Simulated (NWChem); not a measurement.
# imidazole (C3H4N2); SMILES c1c[nH]cn1

All runs: NWChem. Pople sets run with spherical d functions. Each level has its own optimisation; frequencies are unscaled. Brackets give each atom's bonded neighbours.

| level | basis functions | r C–C (Å) | r C–N [C(CHN)–N(CC)] (Å) | r C–H [C(CHN)–H(C)] (Å) | r C–N [C(CHN)–N(CCH)] (Å) | highest harmonic frequency (cm⁻¹) | lowest (cm⁻¹) | zero-point energy (kcal/mol) | dipole (D) |
|---|---|---|---|---|---|---|---|---|---|
| PBE0/STO-3G | 29 | 1.374 | … | … | … | … | … | … | … |
| PBE0/3-21G | 53 | 1.373 | 1.397 | 1.076 | 1.388 | 3633 | 656 | 45.2 | 3.92 |
| PBE0/6-31G* | 78 | 1.370 | 1.371 | 1.081 | 1.373 | 3699 | 529 | 45.3 | 3.77 |
| PBE0/6-31+G* | 98 | 1.372 | 1.371 | 1.081 | 1.374 | 3694 | 534 | 45.2 | 3.91 |

**Question.** Complete the blanks.

**Answer.** 
- PBE0/STO-3G, r C–N [C(CHN)–N(CC)] (Å): 1.422
- PBE0/STO-3G, r C–H [C(CHN)–H(C)] (Å): 1.091
- PBE0/STO-3G, r C–N [C(CHN)–N(CCH)] (Å): 1.401
- PBE0/STO-3G, highest harmonic frequency (cm⁻¹): 3830
- PBE0/STO-3G, lowest (cm⁻¹): 490
- PBE0/STO-3G, zero-point energy (kcal/mol): 47.1
- PBE0/STO-3G, dipole (D): 3.65
